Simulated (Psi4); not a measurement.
# AlSiNH6O (SMILES O[SiH2][NH][AlH2]) at OMP2/6-31G(d) (density fitting for correlation, spherical functions)

What is the energy change on altering one bond length of AlSiNH6O at OMP2/6-31G* (density fitting for correlation, spherical functions)? Input form: a Python script.

The results are computed with Psi4 1.11.

2 further runs of the same task are left out: 1 that didn't finish, 1 set aside as unsound or not needed.

### Step 1. Starting point

AlSiNH6O: 10 atoms, total charge 0, spin state singlet. As SMILES, `O[SiH2][NH][AlH2]`. Geometry: relaxed at PBE0-D4/def2-TZVP. This is one conformer, not always the lowest.

Bond lengths: O1–Si2 1.650 Å, Si2–N3 1.711 Å, N3–Al4 1.785 Å, O1–H5 0.958 Å, Si2–H6 1.486 Å, Si2–H7 1.491 Å, N3–H8 1.013 Å, Al4–H9 1.580 Å, Al4–H10 1.583 Å. Some angles: O1–Si2–N3 109.6°, Si2–N3–Al4 128.8°, O1–Si2–H6 111.3°, O1–Si2–H7 107.7°, N3–Si2–H6 106.5°, N3–Si2–H7 112.1°, Si2–O1–H5 117.1°, Si2–N3–H8 114.7°, Al4–N3–H8 116.5°, N3–Al4–H9 118.3°.

### Step 2. A single-point energy at OMP2/6-31G(d) (density fitting for correlation, spherical functions)

The input, alh6nosi.xyz:

```xyz
10
AlH6NOSi
O     -1.817400    -0.693800    -1.056500
Si    -0.576600     0.373900    -0.851600
N      0.693300    -0.382300     0.009600
Al     1.233300    -0.094800     1.686300
H     -2.399800    -0.547900    -1.803100
H     -1.000200     1.543800    -0.039500
H     -0.142800     0.831300    -2.203200
H      1.159400    -1.127800    -0.493000
H      0.508400     1.030600     2.525200
H      2.425400    -0.984200     2.228700
```

The input, calc.py:

```python
import psi4

psi4.set_memory('2200 MB')
psi4.set_num_threads(1)
psi4.core.set_output_file('output.dat', False)

with open('alh6nosi.xyz') as f:
    atoms = ''.join(f.readlines()[2:])
geom = psi4.geometry('0 1\n' + atoms + 'symmetry c1\nno_reorient\nno_com')

psi4.set_options({
    'reference': 'rhf',
    'puream': True,
    'e_convergence': 1e-09,
    'd_convergence': 1e-08,
    'scf_type': 'pk',
    'num_frozen_docc': 12,
})

energy_value = psi4.energy("omp2/6-31G*", molecule=geom)
print(f'omp2/6-31G* energy: {energy_value:.10f} Eh')
for k, v in sorted(psi4.core.scalar_variables().items()):
    print(f'{k:45s} {v:18.10f}')
```

Run with:

```bash
python calc.py
```

output.dat:

```text
[...]
  Running in c1 symmetry.
[...]
  Nuclear repulsion =  207.762866418243419
[...]
  Multiplicity = 1
[...]
  Nalpha       = 24
  Nbeta        = 24
[...]
    Number of basis functions: 76
[...]
   @RHF iter   1:  -663.53983048456860   -1.00493e+00   7.95545e-03 DIIS/ADIIS
[...]
   @RHF iter  11:  -663.70995896959312   -7.50333e-12   6.84268e-09 DIIS
[...]
    Orbital Energies [Eh]
    ---------------------
    Doubly Occupied:
       1A    -68.786964     2A    -58.455199     3A    -20.551169
       4A    -15.527396     5A     -6.140909     6A     -4.882985
       7A     -4.247710     8A     -4.247267     9A     -4.246906
      10A     -3.198053    11A     -3.195596    12A     -3.194869
      13A     -1.332672    14A     -1.106652    15A     -0.741417
      16A     -0.652909    17A     -0.618543    18A     -0.570213
      19A     -0.536075    20A     -0.509554    21A     -0.470076
      22A     -0.449250    23A     -0.425889    24A     -0.408261
[...]
  @RHF Final Energy:  -663.70995896959312
   => Energetics <=
    Nuclear Repulsion Energy =            207.7628664182434193
    One-Electron Energy =               -1333.9525775820607123
    Two-Electron Energy =                 462.4797521942241474
    Total Energy =                       -663.7099589695931172
[...]
 Multipole Moments:
 ------------------------------------------------------------------------------------
     Multipole            Electronic (a.u.)      Nuclear  (a.u.)        Total (a.u.)
 ------------------------------------------------------------------------------------
 L = 1.  Multiply by 2.5417464519 to convert [e a0] to [Debye]
 Dipole X            :          2.2816425           -2.2208061            0.0608364
 Dipole Y            :          6.5786195           -6.5734123            0.0052072
 Dipole Z            :         -4.0204951            3.4578209           -0.5626742
 Magnitude           :                                                    0.5659774
[...]
	Warning: cc_lambda option is changed to TRUE
	For this residual convergence, default PCG convergence is:     1.00e-07
[...]
	DF-MP2 Total Energy (a.u.)         :  -664.18066398676820
[...]
	DF-MP2 Total Energy (a.u.)         :  -664.18660670537804
[...]
	DF-OMP2 Total Energy (a.u.)        :  -664.18660670537508
[...]
```

Standard output:

```text
omp2/6-31G* energy: -664.1866067054 Eh
CURRENT CORRELATION ENERGY                         -0.4766477358
CURRENT ENERGY                                   -664.1866067054
CURRENT REFERENCE ENERGY                         -663.7099589696
DD SOLVATION ENERGY                                 0.0000000000
HF KINETIC ENERGY                                 663.7259884952
HF POTENTIAL ENERGY                             -1327.4359474647
HF TOTAL ENERGY                                  -663.7099589696
HF VIRIAL RATIO                                     1.9999758492
MP2 CORRELATION ENERGY                             -0.4707050172
MP2 DOUBLES ENERGY                                 -0.4707050172
MP2 SINGLES ENERGY                                  0.0000000000
MP2 TOTAL ENERGY                                 -664.1806639868
NUCLEAR REPULSION ENERGY                          207.7628664182
OMP2 CORRELATION ENERGY                            -0.4766477358
OMP2 REFERENCE CORRECTION ENERGY                    0.0067210218
OMP2 TOTAL ENERGY                                -664.1866067054
ONE-ELECTRON ENERGY                             -1333.9525775821
PCM POLARIZATION ENERGY                             0.0000000000
PE ENERGY                                           0.0000000000
SCF ITERATION ENERGY                             -663.7099589696
SCF ITERATIONS                                     11.0000000000
SCF TOTAL ENERGY                                 -663.7099589696
SCS(N)-MP2 CORRELATION ENERGY                     663.7099589696
SCS(N)-MP2 TOTAL ENERGY                             0.0000000000
SCS(N)-OMP2 CORRELATION ENERGY                    663.7099589696
SCS(N)-OMP2 TOTAL ENERGY                            0.0000000000
SCS-MP2 CORRELATION ENERGY                        663.7099589696
SCS-MP2 TOTAL ENERGY                                0.0000000000
SCS-OMP2 CORRELATION ENERGY                       663.7099589696
SCS-OMP2 TOTAL ENERGY                               0.0000000000
SOS-MP2 CORRELATION ENERGY                        663.7099589696
SOS-MP2 TOTAL ENERGY                                0.0000000000
SOS-OMP2 CORRELATION ENERGY                       663.7099589696
SOS-OMP2 TOTAL ENERGY                               0.0000000000
TWO-ELECTRON ENERGY                               462.4797521942
```

Run time: 19 s. Hardware: 1 thread of AMD EPYC 7R43 (Zen 3), shared host; peak memory 0.28 GiB.

### Step 3. The distorted shape, same level

The input, calc.py:

```python
import psi4

psi4.set_memory(2200000000)
psi4.set_num_threads(1)
psi4.set_output_file('psi4.out', False)

m = psi4.geometry("""
O     -1.957252    -0.470114    -0.905696
Si    -0.716452     0.597586    -0.700796
N      0.553448    -0.158614     0.160404
Al     1.093448     0.128886     1.837104
H     -2.539652    -0.324214    -1.652296
H     -1.140052     1.767486     0.111304
H     -0.282652     1.054986    -2.052396
H      1.159400    -1.127800    -0.493000
H      0.368548     1.254286     2.676004
H      2.285548    -0.760514     2.379504
symmetry c1
""")

psi4.set_options({
    'basis': '6-31G*',
    'puream': True,
    'e_convergence': 1e-09,
    'd_convergence': 1e-08,
    'scf_type': 'pk',
    'num_frozen_docc': 12,
})

energy_value, wavefunction = psi4.energy('omp2', return_wfn=True)
print('E =', round(energy_value, 9))
```

Run with:

```bash
python calc.py
```

psi4.out:

```text
[...]
  Running in c1 symmetry.
[...]
  Nuclear repulsion =  206.269179617026509
[...]
  Multiplicity = 1
[...]
  Nalpha       = 24
  Nbeta        = 24
[...]
    Number of basis functions: 76
[...]
   @RHF iter   1:  -663.47701682449235   -1.14489e+00   8.03534e-03 DIIS/ADIIS
[...]
   @RHF iter  12:  -663.66119103546384   -1.47793e-12   2.73007e-09 DIIS
[...]
    Orbital Energies [Eh]
    ---------------------
    Doubly Occupied:
       1A    -68.787237     2A    -58.455505     3A    -20.550166
       4A    -15.554280     5A     -6.140981     6A     -4.882990
       7A     -4.247818     8A     -4.247336     9A     -4.246968
      10A     -3.198081    11A     -3.195654    12A     -3.194848
      13A     -1.331654    14A     -1.068120    15A     -0.733764
      16A     -0.640803    17A     -0.585697    18A     -0.561739
      19A     -0.527295    20A     -0.504321    21A     -0.468815
      22A     -0.445008    23A     -0.424106    24A     -0.406870
[...]
  @RHF Final Energy:  -663.66119103546384
   => Energetics <=
    Nuclear Repulsion Energy =            206.2691796170265093
    One-Electron Energy =               -1331.0606291349834009
    Two-Electron Energy =                 461.1302584824929909
    Total Energy =                       -663.6611910354638439
[...]
 Multipole Moments:
 ------------------------------------------------------------------------------------
     Multipole            Electronic (a.u.)      Nuclear  (a.u.)        Total (a.u.)
 ------------------------------------------------------------------------------------
 L = 1.  Multiply by 2.5417464519 to convert [e a0] to [Debye]
 Dipole X            :          0.5104799           -0.4411407            0.0693392
 Dipole Y            :         -1.0108518            0.9994667           -0.0113852
 Dipole Z            :          1.2066053           -1.7853665           -0.5787613
 Magnitude           :                                                    0.5830113
[...]
	Warning: cc_lambda option is changed to TRUE
	For this residual convergence, default PCG convergence is:     1.00e-07
[...]
	DF-MP2 Total Energy (a.u.)         :  -664.14029430942207
[...]
	DF-MP2 Total Energy (a.u.)         :  -664.14738564382355
[...]
	DF-OMP2 Total Energy (a.u.)        :  -664.14738564381423
[...]
```

The script printed:

```text
E = -664.147385644
```

It took 16 s on 1 thread of AMD EPYC 7R43 (Zen 3), shared host; peak memory 0.29 GiB.

### Step 4. Results

At OMP2/6-31G* (density fitting for correlation, spherical functions), 12 core orbitals frozen:

| quantity | value |
| --- | --- |
| first shape: total energy | -664.18661 Eh |
| first shape: HOMO energy (Hartree–Fock orbitals) | -11.11 eV |
| first shape: LUMO energy (Hartree–Fock orbitals) | 1.85 eV |
| first shape: HOMO–LUMO gap (Hartree–Fock orbitals) | 12.96 eV |
| first shape: correlation energy (12 core orbitals frozen) | -476.6 mEh |
| distorted shape: total energy | -664.14739 Eh |
| distorted shape: HOMO energy (Hartree–Fock orbitals) | -11.07 eV |
| distorted shape: LUMO energy (Hartree–Fock orbitals) | 1.88 eV |
| distorted shape: HOMO–LUMO gap (Hartree–Fock orbitals) | 12.95 eV |
| distorted shape: correlation energy (12 core orbitals frozen) | -486.2 mEh |
| energy change with the N3–H8 bond stretched from 1.013 to 1.317 Å | 1.067 eV |

With the N3–H8 bond stretched from 1.013 to 1.317 Å the energy rises by 1.07 eV (103 kJ/mol). The first shape isn't relaxed at this level, so the change isn't measured from a minimum.
